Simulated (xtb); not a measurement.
# C2H8AlBrN− (SMILES C[N](C)[AlH2-][Br]) at GFN1-xTB

We compute a geometry optimisation of C2H8AlBrN−. 

The calculation is run with xtb 6.7.1 later snapshot.

5 further runs of the same task are left out: 5 set aside as unsound or not needed.

## Step 1: The molecule

C2H8AlBrN− has 13 atoms, charge -1, and is taken as a singlet. SMILES: `C[N](C)[AlH2-][Br]`. All atoms were displaced at random from a relaxed shape. The run starts from this shape.

Bond lengths: C1–N2 1.375 Å, N2–C3 1.398 Å, N2–Al4 1.831 Å, Al4–Br5 2.241 Å, C1–H6 1.074 Å, C1–H7 1.089 Å, C1–H8 1.128 Å, C3–H9 1.149 Å, C3–H10 1.057 Å, C3–H11 1.167 Å, Al4–H12 1.735 Å, Al4–H13 1.644 Å. Some angles: C1–N2–C3 109.3°, C1–N2–Al4 126.4°, C3–N2–Al4 124.2°, N2–Al4–Br5 114.2°, N2–C1–H6 113.9°, N2–C1–H7 114.2°, N2–C1–H8 111.5°, N2–C3–H9 113.5°, N2–C3–H10 116.1°, N2–C3–H11 107.8°.

## Step 2: A geometry optimisation at GFN1-xTB

.CHRG reads:

```
-1
```

.UHF reads:

```
0
```

geom.xyz reads:

```xyz
13

C     -1.05440     0.67789     0.76977
N     -0.02232     0.14023     0.03728
C      1.03657     1.05155    -0.00821
Al     0.03264    -1.53820    -0.69153
Br    -0.73522    -1.65299    -2.79332
H     -1.43463     1.60089     0.37330
H     -1.88953    -0.00240     0.92992
H     -0.72337     0.94600     1.81451
H      1.51553     1.24981     1.01690
H      0.88349     1.91282    -0.60153
H      1.93520     0.52888    -0.53788
H     -0.92716    -2.59555     0.29472
H      1.56127    -2.12622    -0.55459
```

Launch:

```console
xtb geom.xyz -o vtight --gfn1 --parallel 1 | tee run.log
```

Log:

```text
* xtb version 6.7.1
   ID    Z sym.   atoms
    1    6 C      1, 3
    2    7 N      2
    3   13 Al     4
    4   35 Br     5
    5    1 H      6-13

           -------------------------------------------------
          |                Calculation Setup                |
           -------------------------------------------------

          program call               : xtb geom.xyz -o vtight --gfn1 --parallel 1
          coordinate file            : geom.xyz
          omp threads                :                     1

########################################################################
[WARNING] Please study the warnings concerning your input carefully
-1- prog_main_parseArguments: The use of '--gfn1' is discouraged, please use '--gfn 1' next time
########################################################################

           -------------------------------------------------
          |                 G F N 1 - x T B                 |
           -------------------------------------------------

      * Hamiltonian:
        H0-scaling (s, p, d)           1.850000    2.250000    2.000000
        zeta-weighting                 0.000000
      * Dispersion:
        s8                             2.400000
        a1                             0.630000
        a2                             5.000000
        s9                             0.000000
      * Repulsion:
        kExp                           1.500000
        rExp                           1.000000
      * Coulomb:
        alpha                          2.000000
        third order                    atomic
        anisotropic                    false
      * Halogen bond correction:
        rad-scale                      1.300000
        damping                        0.440000

          ...................................................
          :                      SETUP                      :
          :.................................................:
          :  # basis functions                  48          :
          :  # atomic orbitals                  46          :
          :  # shells                           28          :
          :  # electrons                        32          :
          :  # halogen bonds                     1          :
          :  max. iterations                   250          :
          :  Hamiltonian                  GFN1-xTB          :
          :  restarted?                      false          :
          :  GBSA solvation                  false          :
          :  PC potential                    false          :
          :  electronic temp.          300.0000000     K    :
          :  accuracy                    1.0000000          :
          :  -> integral cutoff          0.2500000E+02      :
          :  -> integral neglect         0.1000000E-07      :
          :  -> SCF convergence          0.1000000E-05 Eh   :
          :  -> wf. convergence          0.2000000E-04 e    :
          :  Broyden damping             0.4000000          :
          :  net charge                         -1          :
          :  unpaired electrons                  0          :
          ...................................................

 iter      E             dE          RMSdq      gap      omega  full diag
   1    -16.0755261 -0.160755E+02  0.995E+00    2.07       0.0  T
   2    -14.3378864  0.173764E+01  0.795E+00    0.10       1.0  T
   3    -17.1410012 -0.280311E+01  0.432E+00    3.72       1.0  T
[... 9 lines of this table left out ...]
  13    -17.3271562 -0.108599E-09  0.234E-05    4.75    1184.4  T

   *** convergence criteria satisfied after 13 iterations ***

         #    Occupation            Energy/Eh            Energy/eV
      -------------------------------------------------------------
         1        2.0000           -0.5437563             -14.7964
       ...           ...                  ...                  ...
        10        2.0000           -0.2924182              -7.9571
        11        2.0000           -0.2534271              -6.8961
        12        2.0000           -0.2514353              -6.8419
[... 8 lines of this table left out ...]
        21                          0.0727693               1.9802
       ...                                ...                  ...
        46                          1.3004291              35.3865
      -------------------------------------------------------------
                  HL-Gap            0.1746202 Eh            4.7517 eV
             Fermi-level           -0.0645307 Eh           -1.7560 eV

 SCC (total)                   0 d,  0 h,  0 min,  0.010 sec
 SCC setup                      ...        0 min,  0.000 sec (  0.737%)
 Dispersion                     ...        0 min,  0.000 sec (  0.326%)
 classical contributions        ...        0 min,  0.000 sec (  0.101%)
 integral evaluation            ...        0 min,  0.002 sec ( 20.499%)
 iterations                     ...        0 min,  0.004 sec ( 39.087%)
 molecular gradient             ...        0 min,  0.004 sec ( 38.249%)
 printout                       ...        0 min,  0.000 sec (  0.904%)

[... 3 lines left out ...]
         :: total energy             -17.182325960469 Eh    ::
[... 31 lines left out ...]
          :   energy convergence         0.1000000E-06 Eh   :
          :   grad. convergence          0.2000000E-03 Eh/α :
[... 26 lines left out ...]
 * total energy  :   -17.1823260 Eh     change       -0.2756906E-11 Eh
[... 16 lines left out ...]
 * total energy  :   -17.2043658 Eh     change       -0.2203979E-01 Eh
[... 18 lines left out ...]
 * total energy  :   -17.2094175 Eh     change       -0.5051752E-02 Eh
[... 18 lines left out ...]
 * total energy  :   -17.2101029 Eh     change       -0.6854336E-03 Eh
[... 18 lines left out ...]
 * total energy  :   -17.2103758 Eh     change       -0.2728773E-03 Eh
[... 18 lines left out ...]
 * total energy  :   -17.2105693 Eh     change       -0.1934988E-03 Eh
[... 18 lines left out ...]
 * total energy  :   -17.2106757 Eh     change       -0.1063553E-03 Eh
[... 17 lines left out ...]
 * total energy  :   -17.2107852 Eh     change       -0.1095620E-03 Eh
[... 17 lines left out ...]
 * total energy  :   -17.2108655 Eh     change       -0.8029509E-04 Eh
[... 17 lines left out ...]
 * total energy  :   -17.2109368 Eh     change       -0.7132049E-04 Eh
[... 17 lines left out ...]
 * total energy  :   -17.2109947 Eh     change       -0.5786002E-04 Eh
[... 17 lines left out ...]
 * total energy  :   -17.2110373 Eh     change       -0.4254766E-04 Eh
[... 17 lines left out ...]
 * total energy  :   -17.2110655 Eh     change       -0.2824860E-04 Eh
[... 17 lines left out ...]
 * total energy  :   -17.2110758 Eh     change       -0.1030919E-04 Eh
[... 17 lines left out ...]
 * total energy  :   -17.2111063 Eh     change       -0.3046412E-04 Eh
[... 17 lines left out ...]
 * total energy  :   -17.2111194 Eh     change       -0.1314404E-04 Eh
[... 16 lines left out ...]
 * total energy  :   -17.2111261 Eh     change       -0.6669246E-05 Eh
[... 16 lines left out ...]
 * total energy  :   -17.2111275 Eh     change       -0.1387900E-05 Eh
[... 16 lines left out ...]
 * total energy  :   -17.2111277 Eh     change       -0.2509329E-06 Eh
[... 15 lines left out ...]
 * total energy  :   -17.2111279 Eh     change       -0.2119841E-06 Eh
[... 25 lines left out ...]
 * total energy  :   -17.2111280 Eh     change       -0.7197266E-07 Eh
[... 4 lines left out ...]
   *** GEOMETRY OPTIMIZATION CONVERGED AFTER 21 ITERATIONS ***
[... 2 lines left out ...]
 total energy gain   :        -0.0288021 Eh      -18.0736 kcal/mol
[... 15 lines left out ...]
 final structure:
[... 38 lines left out ...]
          |                Final Singlepoint                |
[... 19 lines left out ...]
          :  -> SCF convergence          0.1000000E-05 Eh   :
          :  -> wf. convergence          0.2000000E-04 e    :
[... 10 lines left out ...]
   *** convergence criteria satisfied after 3 iterations ***
[... 16 lines left out ...]
 SCC (total)                   0 d,  0 h,  0 min,  0.007 sec
 SCC setup                      ...        0 min,  0.000 sec (  0.692%)
 Dispersion                     ...        0 min,  0.000 sec (  0.268%)
 classical contributions        ...        0 min,  0.000 sec (  0.143%)
 integral evaluation            ...        0 min,  0.002 sec ( 29.614%)
 iterations                     ...        0 min,  0.001 sec ( 12.533%)
 molecular gradient             ...        0 min,  0.004 sec ( 55.542%)
 printout                       ...        0 min,  0.000 sec (  1.079%)

         :::::::::::::::::::::::::::::::::::::::::::::::::::::
         ::                     SUMMARY                     ::
         :::::::::::::::::::::::::::::::::::::::::::::::::::::
         :: total energy             -17.211128013291 Eh    ::
         :: gradient norm              0.000077233838 Eh/a0 ::
         :: HOMO-LUMO gap              4.850652608733 eV    ::
         ::.................................................::
         :: SCC energy               -17.333731822946 Eh    ::
         :: -> electrostatic           0.135485034323 Eh    ::
         :: repulsion energy           0.127525085957 Eh    ::
         :: dispersion energy         -0.004921276062 Eh    ::
         :: halogen bond corr.        -0.000000000240 Eh    ::
         :: add. restraining           0.000000000000 Eh    ::
         :: total charge              -1.000000000000 e     ::
         :::::::::::::::::::::::::::::::::::::::::::::::::::::

           -------------------------------------------------
          |                Property Printout                |
           -------------------------------------------------

    * Orbital Energies and Occupations

         #    Occupation            Energy/Eh            Energy/eV
      -------------------------------------------------------------
         1        2.0000           -0.5280007             -14.3676
       ...           ...                  ...                  ...
         4        2.0000           -0.4311345             -11.7318
         5        2.0000           -0.3641638              -9.9094
         6        2.0000           -0.3618189              -9.8456
[... 20 lines of this table left out ...]
        27                          0.1313848               3.5752
       ...                                ...                  ...
        46                          1.3114346              35.6860
      -------------------------------------------------------------
                  HL-Gap            0.1782582 Eh            4.8507 eV
             Fermi-level           -0.0629532 Eh           -1.7130 eV

  Mulliken/CM5 charges         n(s)   n(p)   n(d)
     1      0.08009 -0.00392   0.976  2.943  0.000
     2     -0.48079 -0.70119   1.475  4.006  0.000
     3      0.08012 -0.00390   0.976  2.943  0.000
[... 9 lines of this table left out ...]
    13     -0.19809 -0.11934   1.198  0.000  0.000

Wiberg/Mayer (AO) data.
largest (>0.10) Wiberg bond orders for each atom

 ---------------------------------------------------------------------------
     #   Z sym  total        # sym  WBO       # sym  WBO       # sym  WBO
 ---------------------------------------------------------------------------
     1   6      3.997 --     2      1.006     8      0.981     6      0.978
                             7      0.972
     2   7      2.903 --     3      1.007     1      1.006     4      0.745
     3   6      3.997 --     2      1.007     9      0.981    10      0.978
                            11      0.972
     4  13      3.772 --     5      1.203    13      0.858    12      0.858
                             2      0.745
     5  35      1.290 --     4      1.203
     6   1      1.011 --     1      0.978
     7   1      1.015 --     1      0.972
[... 5 lines of this table left out ...]
    13   1      0.963 --     4      0.858
 ---------------------------------------------------------------------------

Topologies differ in total number of bonds
Writing topology from bond orders to xtbtopo.mol

 dipole moment from electron density (au)
     X       Y       Z
   0.2350   2.5731   1.7768  total (Debye):    7.970

           -------------------------------------------------
          |                Geometry Summary                 |
           -------------------------------------------------

      molecular mass/u    :      152.9767673
   center of mass at/Å    :       -0.3888879      -0.8829990      -1.4665644
  moments of inertia/u·Å² :        0.1178809E+03   0.4884446E+03   0.5003744E+03
rotational constants/cm⁻¹ :        0.1430056E+00   0.3451288E-01   0.3369003E-01

 * 11 selected distances

     #   Z          #   Z                                           value/Å
     1   6          2   7                                         1.4642827
     2   7          3   6                                         1.4642808
     4  13          5  35                                         2.3655635 (max)
     1   6          6   1                                         1.1053153
     1   6          7   1                                         1.0973287 (min)
     1   6          8   1                                         1.1046332
     3   6          9   1                                         1.1045327
     3   6         10   1                                         1.1052631
     3   6         11   1                                         1.0973357
     4  13         12   1                                         1.5716806
     4  13         13   1                                         1.5716845

 * 4 distinct bonds (by element types)

   Z      Z             #   av. dist./Å        max./Å        min./Å
   1 H    6 C           6     1.1024014     1.1053153     1.0973287
   6 C    7 N           2     1.4642817     1.4642827     1.4642808
   1 H   13 Al          2     1.5716825     1.5716845     1.5716806
  13 Al  35 Br          1     2.3655635     2.3655635     2.3655635

optimized geometry written to: xtbopt.xyz

           -------------------------------------------------
          | TOTAL ENERGY              -17.211128013291 Eh   |
          | GRADIENT NORM               0.000077233838 Eh/α |
          | HOMO-LUMO GAP               4.850652608733 eV   |
           -------------------------------------------------

------------------------------------------------------------------------
------------------------------------------------------------------------
 total:
 * wall-time:     0 d,  0 h,  0 min,  0.182 sec
 *  cpu-time:     0 d,  0 h,  0 min,  0.182 sec
 * ratio c/w:     1.000 speedup
 SCF:
 * wall-time:     0 d,  0 h,  0 min,  0.010 sec
 *  cpu-time:     0 d,  0 h,  0 min,  0.010 sec
 * ratio c/w:     1.000 speedup
 ANC optimizer:
 * wall-time:     0 d,  0 h,  0 min,  0.166 sec
 *  cpu-time:     0 d,  0 h,  0 min,  0.166 sec
 * ratio c/w:     1.000 speedup
```

Standard error:

```text
normal termination of xtb
```

It took 0.19 s on 1 thread of Arm Neoverse V2, shared host.

The path in brief:

```
step  energy from the first frame kept (eV)
   0                                 0.0000
   1                                -0.5997
   2                                -0.7372
   3                                -0.7559
   4                                -0.7633
   5                                -0.7685
   6                                -0.7714
   7                                -0.7744
   8                                -0.7766
   9                                -0.7785
  10                                -0.7801
  11                                -0.7813
  12                                -0.7820
  13                                -0.7823
  14                                -0.7832
  15                                -0.7835
  16                                -0.7837
  17                                -0.7837
  18                                -0.7837
  19                                -0.7837
  20                                -0.7837
```

After the run. Bond lengths: C1–N2 1.464 Å, N2–C3 1.464 Å, N2–Al4 1.939 Å, Al4–Br5 2.366 Å, C1–H6 1.105 Å, C1–H7 1.097 Å, C1–H8 1.105 Å, C3–H9 1.105 Å, C3–H10 1.105 Å, C3–H11 1.097 Å, Al4–H12 1.572 Å, Al4–H13 1.572 Å. Some angles: C1–N2–C3 109.4°, C1–N2–Al4 123.5°, C3–N2–Al4 123.3°, N2–Al4–Br5 108.5°, N2–C1–H6 113.0°, N2–C1–H7 109.1°, N2–C1–H8 111.8°, N2–C3–H9 111.8°, N2–C3–H10 113.0°, N2–C3–H11 109.1°.

## Step 3: Results

Level: GFN1-xTB.

```
               quantity          value
total energy at the end   -17.21113 Eh
            HOMO energy       -4.14 eV
            LUMO energy        0.71 eV
          HOMO–LUMO gap        4.85 eV
      dispersion energy  -12.92 kJ/mol
```

**Reading.** At the final geometry: Bond lengths: C1–N2 1.464 Å, N2–C3 1.464 Å, N2–Al4 1.939 Å, Al4–Br5 2.366 Å, C1–H6 1.105 Å, C1–H7 1.097 Å, C1–H8 1.105 Å, C3–H9 1.105 Å, C3–H10 1.105 Å, C3–H11 1.097 Å, Al4–H12 1.572 Å, Al4–H13 1.572 Å. Some angles: C1–N2–C3 109.4°, C1–N2–Al4 123.5°, C3–N2–Al4 123.3°, N2–Al4–Br5 108.5°, N2–C1–H6 113.0°, N2–C1–H7 109.1°, N2–C1–H8 111.8°, N2–C3–H9 111.8°, N2–C3–H10 113.0°, N2–C3–H11 109.1°. The optimisation took 21 steps and changed the energy by -0.784 eV.
